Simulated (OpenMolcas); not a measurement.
# Pm²⁺ among point charges: CASSCF levels and susceptibility

How does a field of 6 point charges split the states of Pm²⁺, and what χT follows?

Program: OpenMolcas 26.06. Level of theory: state-averaged CASSCF, spin-orbit coupling by RASSI with atomic mean-field integrals. These are calculated values, not measurements, unless marked.

## Step 1: Starting point

* Species: Pm²⁺ (promethium, Z = 61, 59 electrons)
* Basis: ANO-RCC-VDZP [7s6p4d2f1g], 68 functions
* Scalar Hamiltonian: DKH2, point nucleus
* Inactive shells: 1s 2s 2p 3s 3p 3d 4s 4p 4d 5s 5p
* Active space: 5 electrons in 7 orbitals (4f)
* Some configurations of this space: 4f5
* Orbitals: optimised for the highest spin of each parity, averaged over all roots

The outer shells:

4f5
```
4f [↑ ][↑ ][↑ ][↑ ][↑ ][  ][  ]
```

The ion sits among 6 point charges of -1 e arranged as an octahedron (Oh), 2.6 Å from the ion.

The work runs as a chain of OpenMolcas steps in one folder; each step below is one input file. Labels, J, g values, rates, χT and fits are worked out afterwards by a script from the matrices that RASSI stores. The input lists half of the charges; inversion (Group=XYZ) makes the rest.

## Step 2: GATEWAY and SEWARD: basis and integrals

The input, a.inp:

```
&GATEWAY
Coord
1

Pm 0.0 0.0 0.0
Basis=ANO-RCC-VDZP
Group=XYZ
NoMove
AngMom=0.0 0.0 0.0
AMFI
XField
3 Angstrom 0
2.600000 0.000000 0.000000 -1.000000
0.000000 2.600000 0.000000 -1.000000
0.000000 0.000000 2.600000 -1.000000
&SEWARD
```

Launch:

```bash
$ OMP_NUM_THREADS=1 MOLCAS_MEM=2252 MOLCAS_PROJECT=a pymolcas a.inp > a.log
```

Log:

```text
Basis set label: PM.ANO-RCC...7S6P4D2F1G.

      Electronic valence basis set:
      ------------------
      Associated Effective Charge  61.000000 au
      Associated Actual Charge     61.000000 au
      Nuclear Model: Point charge

      Shell  nPrim  nBasis  Cartesian Spherical Contaminant
         s      25       7        X
         p      22       6        X
         d      15       4                 X
         f      11       2                 X
         g       4       1                 X
                  Relativistic Douglas-Kroll-Hess integrals:
                    - DKH order of Hamiltonian: 2
                    - DKH order of Properties : 0
                  Atomic mean-field integrals
```

## Step 3: Reference wave functions, sextets of odd parity, 21 roots

The input, a.inp:

```
&RASSCF
FileOrb=start.orb
Symmetry=2
Spin=6
nActEl=5 0 0
Inactive=15 12
Ras2=0 7
CIRoot=21 21 1
SDav=21
CIMx=300
Iter=120 100
PrWF=0.3
OrbListing=Nothing
MaxOrb=0
>>> COPY $Project.JobIph JOB001
```

Launch:

```bash
$ OMP_NUM_THREADS=1 MOLCAS_MEM=2252 MOLCAS_PROJECT=a pymolcas a.inp > a.log
```

start.orb holds the contracted functions of the basis, ordered by shell, or the orbitals of the step before.

Log, shortened:

```text
[...]
      Number of active orbitals                  7
[...]
      Spin quantum number                      2.5
[...]
      Active orbitals                            0   7
[...]
      Number of CSFs                            21
      Number of root(s) required                21
[...]
      Convergence after  8 iterations
[...]
      Natural orbitals and occupation numbers for root  1
      sym 2:   1.000000   0.339559   0.954710   0.954710   0.705732   0.339559   0.705732
      Natural orbitals and occupation numbers for root  2
      sym 2:   0.934542   0.934542   0.331929   1.000000   0.733529   0.331929   0.733529
      Natural orbitals and occupation numbers for root  3
      sym 2:   0.344675   0.959901   0.344675   0.695424   0.959901   1.000000   0.695424
::    RASSCF root number  1 Total energy: -10014.07487886
::    RASSCF root number  2 Total energy: -10014.07487886
::    RASSCF root number  3 Total energy: -10014.07487886
[...]
::    RASSCF root number 18 Total energy: -10014.04675501
::    RASSCF root number 19 Total energy: -10013.94655982
::    RASSCF root number 20 Total energy: -10013.94655982
::    RASSCF root number 21 Total energy: -10013.94655982
```

## Step 4: CASSCF: quartets of odd parity, 162 roots

The input, a.inp:

```
&RASSCF
FileOrb=start.orb
Symmetry=2
Spin=4
nActEl=5 0 0
Inactive=15 12
Ras2=0 7
CIRoot=162 162 1
SDav=224
CIMx=300
Iter=120 100
PrWF=0.3
OrbListing=Nothing
MaxOrb=0
CIOnly
>>> COPY $Project.JobIph JOB002
```

Log, shortened:

```text
[...]
      Number of active orbitals                  7
[...]
      Spin quantum number                      1.5
[...]
      Active orbitals                            0   7
[...]
      Number of CSFs                           224
      Number of root(s) required               162
[...]
      Natural orbitals and occupation numbers for root  1
      sym 2:   0.600163   0.991614   0.735966   0.600163   0.600163   0.735966   0.735966
      Natural orbitals and occupation numbers for root  2
      sym 2:   0.785604   0.591605   0.528994   0.950380   0.575462   0.717911   0.850043
      Natural orbitals and occupation numbers for root  3
      sym 2:   0.580426   0.836046   0.582090   0.957675   0.501696   0.823284   0.718782
::    RASSCF root number  1 Total energy: -10013.98457469
::    RASSCF root number  2 Total energy: -10013.98448374
::    RASSCF root number  3 Total energy: -10013.98448374
[...]
::    RASSCF root number 27 Total energy: -10013.98264895
::    RASSCF root number 28 Total energy: -10013.98253521
::    RASSCF root number 29 Total energy: -10013.98243325
::    RASSCF root number 30 Total energy: -10013.98243325
```

CIOnly: the orbitals of an earlier block are kept, and only the CI is solved.

## Step 5: Reference wave functions, doublets of odd parity, 162 roots

The input, a.inp:

```
&RASSCF
FileOrb=start.orb
Symmetry=2
Spin=2
nActEl=5 0 0
Inactive=15 12
Ras2=0 7
CIRoot=162 162 1
SDav=490
CIMx=300
Iter=120 100
PrWF=0.3
OrbListing=Nothing
MaxOrb=0
CIOnly
>>> COPY $Project.JobIph JOB003
```

Launch:

```bash
$ OMP_NUM_THREADS=1 MOLCAS_MEM=2252 MOLCAS_PROJECT=a pymolcas a.inp > a.log
```

Log, shortened:

```text
[...]
      Number of active orbitals                  7
[...]
      Spin quantum number                      0.5
[...]
      Active orbitals                            0   7
[...]
      Number of CSFs                           490
      Number of root(s) required               162
[...]
      Natural orbitals and occupation numbers for root  1
      sym 2:   0.485000   0.656482   0.790016   0.973335   0.783496   0.631238   0.680434
      Natural orbitals and occupation numbers for root  2
      sym 2:   0.629490   0.653776   0.484584   0.973647   0.684460   0.783858   0.790185
      Natural orbitals and occupation numbers for root  3
      sym 2:   0.784242   0.973292   0.631951   0.789229   0.485077   0.680823   0.655387
::    RASSCF root number  1 Total energy: -10013.93910294
::    RASSCF root number  2 Total energy: -10013.93910294
::    RASSCF root number  3 Total energy: -10013.93910294
[...]
::    RASSCF root number 27 Total energy: -10013.93168929
::    RASSCF root number 28 Total energy: -10013.93168929
::    RASSCF root number 29 Total energy: -10013.93168929
::    RASSCF root number 30 Total energy: -10013.93161829
```

CIOnly: the orbitals of an earlier block are kept, and only the CI is solved.

## Step 6: State interaction with spin-orbit coupling

The input, a.inp:

```
&RASSI
NrOfJobIphs=3 21 108 41
1 2 3 4 5 6 7 8 9 10 11 12 13 14 15 16 17 18 19 20 21
1 2 3 4 5 6 7 8 9 10 11 12 13 14 15 16 17 18 19 20 21 22 23 24 25 26 27
28 29 30 31 32 33 34 35 36 37 38 39 40 41 42 43 44 45 46 47 48 49 50 51
52 53 54 55 56 57 58 59 60 61 62 63 64 65 66 67 68 69 70 71 72 73 74 75
76 77 78 79 80 81 82 83 84 85 86 87 88 89 90 91 92 93 94 95 96 97 98 99
100 101 102 103 104 105 106 107 108
1 2 3 4 5 6 7 8 9 10 11 12 13 14 15 16 17 18 19 20 21 22 23 24 25 26 27
28 29 30 31 32 33 34 35 36 37 38 39 40 41
IphNames
JOB001
JOB002
JOB003
EJob
SpinOrbit
DIPRint=1.0
SOCoupling=1000.0
Subsets=2
Property=9
'ANGMOM' 1 'ANGMOM' 2 'ANGMOM' 3 'MLTPL  1' 1 'MLTPL  1' 2 'MLTPL  1' 3
'AMFI' 1 'AMFI' 2 'AMFI' 3
SOProperty=3
'ANGMOM' 1 'ANGMOM' 2 'ANGMOM' 3
```

Log:

```text
SPIN-FREE ENERGIES:
  (Shifted by EMIN (a.u.) =     -10014.0748788599)

 SF State       Relative EMIN(au)   Rel lowest level(eV)    D:o, cm**(-1)      L_eff

     1             0.0000000000        0.0000000000              0.0000         5.0
     2             0.0000000000        0.0000000000              0.0000         5.0
     3             0.0000000000        0.0000000000              0.0000         5.0
     4             0.0002094427        0.0056992256             45.9674         5.0
     5             0.0002094427        0.0056992256             45.9674         5.0
     6             0.0008249631        0.0224483889            181.0585         5.0
     7             0.0008249631        0.0224483889            181.0585         5.0
     8             0.0008249631        0.0224483889            181.0585         5.0
     9             0.0012528922        0.0340929325            274.9780         5.0
    10             0.0012528922        0.0340929325            274.9780         5.0
    11             0.0012528922        0.0340929325            274.9780         5.0
    12             0.0278287194        0.7572580325           6107.6979         3.0
    13             0.0279378333        0.7602271737           6131.6457         3.0
    14             0.0279378333        0.7602271737           6131.6457         3.0
    15             0.0279378333        0.7602271737           6131.6457         3.0
    16             0.0281238493        0.7652889264           6172.4715         3.0
    17             0.0281238493        0.7652889264           6172.4715         3.0
    18             0.0281238493        0.7652889264           6172.4715         3.0
    22             0.0903041675        2.4573015805          19819.4739         6.1
    23             0.0903951233        2.4597766147          19839.4364         6.0
    24             0.0903951233        2.4597766147          19839.4364         6.0
    25             0.0903951233        2.4597766147          19839.4364         6.0
    26             0.0905226290        2.4632462230          19867.4206         5.9
    27             0.0905226290        2.4632462230          19867.4206         5.9
    28             0.0905226290        2.4632462230          19867.4206         5.9
    29             0.0909813083        2.4757275223          19968.0891         5.2
    30             0.0914248757        2.4877976040          20065.4409         5.7
    31             0.0914248757        2.4877976040          20065.4409         5.7
    32             0.0914248757        2.4877976040          20065.4409         5.7
    33             0.0915798062        2.4920134782          20099.4442         6.0
    34             0.0915798062        2.4920134782          20099.4442         6.0
    35             0.0917881486        2.4976827637          20145.1701         8.6
    36             0.0918792590        2.5001620050          20165.1665         8.7
    37             0.0918792590        2.5001620050          20165.1665         8.7
    38             0.0918792590        2.5001620050          20165.1665         8.7
    39             0.0919839704        2.5030113479          20188.1480         8.7
    40             0.0919839704        2.5030113479          20188.1480         8.7
    41             0.0919839704        2.5030113479          20188.1480         8.7
    42             0.0921444457        2.5073781012          20223.3682         4.9
    43             0.0922117259        2.5092088904          20238.1346         4.4
Eigenvalues of complex Hamiltonian:
   -----------------------------------
  (Shifted by EMIN (a.u.) =     -10014.0748788599)

 SO State       Relative EMIN(au)   Rel lowest level(eV)    D:o, cm**(-1)     J-value

     1            -0.0155865113        0.0000000000              0.0000         2.0
     2            -0.0155865113        0.0000000000              0.0000         2.0
     3            -0.0151880668        0.0108422273             87.4485         2.2
     4            -0.0151880668        0.0108422269             87.4485         1.7
     5            -0.0151880668        0.0108422273             87.4485         2.2
     6            -0.0151880668        0.0108422269             87.4485         1.7
     7            -0.0116607094        0.1068265128            861.6139         2.8
     8            -0.0116607094        0.1068265128            861.6139         2.8
     9            -0.0114906301        0.1114546051            898.9420         2.6
    10            -0.0114906301        0.1114546053            898.9420         2.9
    11            -0.0114906301        0.1114546051            898.9420         2.6
    12            -0.0114906301        0.1114546053            898.9420         2.9
    13            -0.0113954564        0.1140444154            919.8302         2.8
    14            -0.0113954564        0.1140444154            919.8302         2.8
    15            -0.0071102157        0.2306517538           1860.3319         3.6
    16            -0.0071102157        0.2306517538           1860.3319         3.6
    17            -0.0069961259        0.2337562956           1885.3717         3.4
    18            -0.0069961259        0.2337562958           1885.3717         3.8
    19            -0.0069961259        0.2337562956           1885.3717         3.4
    20            -0.0069961259        0.2337562958           1885.3717         3.8
    21            -0.0068556500        0.2375788398           1916.2026         3.7
    22            -0.0068556500        0.2375788396           1916.2026         3.5
    23            -0.0068556500        0.2375788396           1916.2026         3.5
    24            -0.0068556500        0.2375788398           1916.2026         3.6
    25            -0.0018545953        0.3736644712           3013.8072         4.8
    26            -0.0018545953        0.3736644711           3013.8072         4.0
    27            -0.0018545953        0.3736644711           3013.8072         4.0
    28            -0.0018545953        0.3736644712           3013.8072         4.8
    29            -0.0018300532        0.3743322951           3019.1936         4.4
    30            -0.0018300532        0.3743322951           3019.1936         4.4
    31            -0.0018069380        0.3749612908           3024.2668         4.2
    32            -0.0018069380        0.3749612908           3024.2668         4.2
    33            -0.0018069380        0.3749612911           3024.2668         4.6
    34            -0.0018069380        0.3749612911           3024.2668         4.6
    35            -0.0017927653        0.3753469510           3027.3773         4.4
    36            -0.0017927653        0.3753469510           3027.3773         4.4
    37             0.0035917597        0.5218673397           4209.1440         5.2
    38             0.0035917597        0.5218673397           4209.1440         5.2
    39             0.0036316425        0.5229526063           4217.8972         5.0
    40             0.0036316425        0.5229526062           4217.8972         5.4
    41             0.0036316425        0.5229526062           4217.8972         5.4
Weights of the five most important spin-orbit-free states for each spin-orbit state.

 SO State  Total energy (au)           Spin-free states, spin, and weights
 -------------------------------------------------------------------------------------------------------
    1        -0.015587       1 2.5  0.1629    2 2.5  0.1629    3 2.5  0.1629    4 2.5  0.1453    5 2.5  0.1453
    2        -0.015587       1 2.5  0.1629    2 2.5  0.1629    3 2.5  0.1629    4 2.5  0.1453    5 2.5  0.1453
    3        -0.015188       5 2.5  0.1511   11 2.5  0.1223   10 2.5  0.1192    8 2.5  0.1128    3 2.5  0.1061
    4        -0.015188       4 2.5  0.1511    9 2.5  0.1466    7 2.5  0.1100    6 2.5  0.1024    1 2.5  0.0975
    5        -0.015188       5 2.5  0.1511   11 2.5  0.1223   10 2.5  0.1192    8 2.5  0.1128    3 2.5  0.1061
    6        -0.015188       4 2.5  0.1511    9 2.5  0.1466    7 2.5  0.1100    6 2.5  0.1024    1 2.5  0.0975
    7        -0.011661       7 2.5  0.1467    6 2.5  0.1467    8 2.5  0.1467    1 2.5  0.1246    2 2.5  0.1246
    8        -0.011661       7 2.5  0.1467    6 2.5  0.1467    8 2.5  0.1467    1 2.5  0.1246    2 2.5  0.1246
    9        -0.011491       9 2.5  0.1626    5 2.5  0.1386   11 2.5  0.1210   10 2.5  0.1167    3 2.5  0.1157
   10        -0.011491      10 2.5  0.1509   11 2.5  0.1457    4 2.5  0.1386    5 2.5  0.1100    1 2.5  0.1075
   11        -0.011491       9 2.5  0.1631    5 2.5  0.1386   11 2.5  0.1212    3 2.5  0.1171   10 2.5  0.1160
   12        -0.011491      10 2.5  0.1502   11 2.5  0.1459    4 2.5  0.1386    5 2.5  0.1101    9 2.5  0.1043
```

These steps: 77 s of run time, 1 thread of Arm Neoverse V1, shared host.

Spin-free states, with their symmetry labels:

```tsv
state	degeneracy	E (cm-1)	free-ion L (%)
6T1	3	0	H (100)
6E	2	46	H (100)
6T2	3	181	H (100)
6T1	3	275	H (100)
6A2	1	6108	F (100)
6T2	3	6132	F (100)
6T1	3	6172	F (100)
4A1	1	19819	I (98)
4T1	3	19839	I (95)
4T2	3	19867	I (91)
4A2	1	19968	I (65)
4T2	3	20065	I (88)
4E	2	20099	I (99)
4A2	1	20145	M (91)
4T2	3	20165	M (92)
4T1	3	20188	M (92)
4A2	1	20223	F (58)
4T2	3	20238	F (73)
4T1	3	20242	F (87)
4A1	1	20267	M (98)
4T1	3	20289	M (97)
4E	2	20296	M (99)
4T1	3	20486	M (99)
4T2	3	20486	M (99)
```

With spin-orbit coupling:

```tsv
E (cm-1)	Degeneracy	Label	2S+1	J	abs mJ (%)	g
0.0	2	Γ7	6	2.51	3/2 (83)	0.14 0.14 0.14
87.4	4	Γ8	6	2.51	1/2 (50)	
861.6	2	Γ6	6	3.50	1/2 (58)	2.09 2.09 2.09
898.9	4	Γ8	6	3.50	3/2 (37)	
919.8	2	Γ7	6	3.49	5/2 (75)	2.14 2.14 2.14
1860	2	Γ6	6	4.50	1/2 (58)	4.08 4.08 4.08
1885	4	Γ8	6	4.50	3/2 (40)	
1916	4	Γ8	6	4.50	7/2 (44)	
3014	4	Γ8	6	5.50	1/2 (41)	
3019	2	Γ7	6	5.51	3/2 (46)	4.44 4.44 4.44
3024	4	Γ8	6	5.50	5/2 (38)	
3027	2	Γ6	6	5.50	7/2 (73)	4.30 4.30 4.30
4209	2	Γ6	6	6.50	9/2 (69)	6.30 6.30 6.30
4218	4	Γ8	6	6.50	7/2 (36)	
4230	2	Γ7	6	6.49	5/2 (55)	1.61 1.61 1.61
4267	2	Γ7	6	6.50	3/2 (55)	2.50 2.50 2.50
4276	4	Γ8	6	6.50	1/2 (43)	
5437	4	Γ8	6	7.49	11/2 (40)	
5482	4	Γ8	6	7.49	7/2 (38)	
5544	2	Γ7	6	7.49	13/2 (40)	7.54 7.54 7.54
5625	4	Γ8	6	7.50	3/2 (32)	
5638	2	Γ6	6	7.50	1/2 (52)	6.65 6.65 6.65
7170	2	Γ6	6	0.51	1/2 (100)	0.66 0.66 0.66
7410	4	Γ8	6	1.51	1/2 (50)
```

The table of states holds 24 of 69 computed; the rest, higher up, is left out. Principal g values are given for doublets only; a zero marks a field direction without first-order Zeeman splitting.

Powder χT (cm³ K/mol): 0.01 at 2 K, 0.01 at 5 K, 0.02 at 10 K, 0.04 at 20 K, 0.10 at 50 K, 0.17 at 100 K, 0.22 at 150 K, 0.27 at 200 K, 0.33 at 250 K, 0.39 at 300 K.

Stevens parameters of the J = 5/2 multiplet, 87 cm⁻¹ wide (cm⁻¹): B40 = 2.418e-01, B44 = 1.222e+00.

Orbitals of the lowest block (energies include the constant potential of the surroundings):

```tsv
shell	space	energy (hartree)	mean occupation	⟨r²⟩ (bohr²)
1s	inactive	-1666.0366	2.000	0.000698
2s	inactive	-274.5558	2.000	0.0115
2p	inactive	-245.3449	6.000	0.00920
3s	inactive	-61.0440	2.000	0.0769
3p	inactive	-51.6171	6.000	0.0769
3d	inactive	-38.4777	10.000	0.0653
4s	inactive	-12.2998	2.000	0.397
4p	inactive	-9.0978	6.000	0.448
4d	inactive	-4.4124	10.000	0.554
4f	RAS2		5.000	1.19
5s	inactive	-1.1453	2.000	2.43
5p	inactive	-0.2844	6.000	3.28
```

## Step 7: Outcome

| quantity | value |
| --- | --- |
| method | CASSCF |
| spin-free ground state | 6T1, 3-fold in its orbital part |
| first state of the same spin within the active space | 6E at 46 cm⁻¹ |
| lowest level | 2-fold Γ7, g = 0.14, 0.14, 0.14 |
| next level | 87.4 cm⁻¹ |
| χT at 300 K | 0.39 cm³ K/mol |
| effective moment at 300 K | 1.76 μB |

In words: The spin-free ground state (6T1) comes to 100 % from free-ion H terms and keeps the highest spin of the shell. The quartets, doublets rest on orbitals optimised for another spin in at least one step, which raises them against the optimised states. Not all states of the active space went into the spin-orbit step. High states of lower spin are left out of the spin-orbit mixing, and CASSCF puts spin-flip levels too high. This is an electrostatic model: the charges have no orbitals.
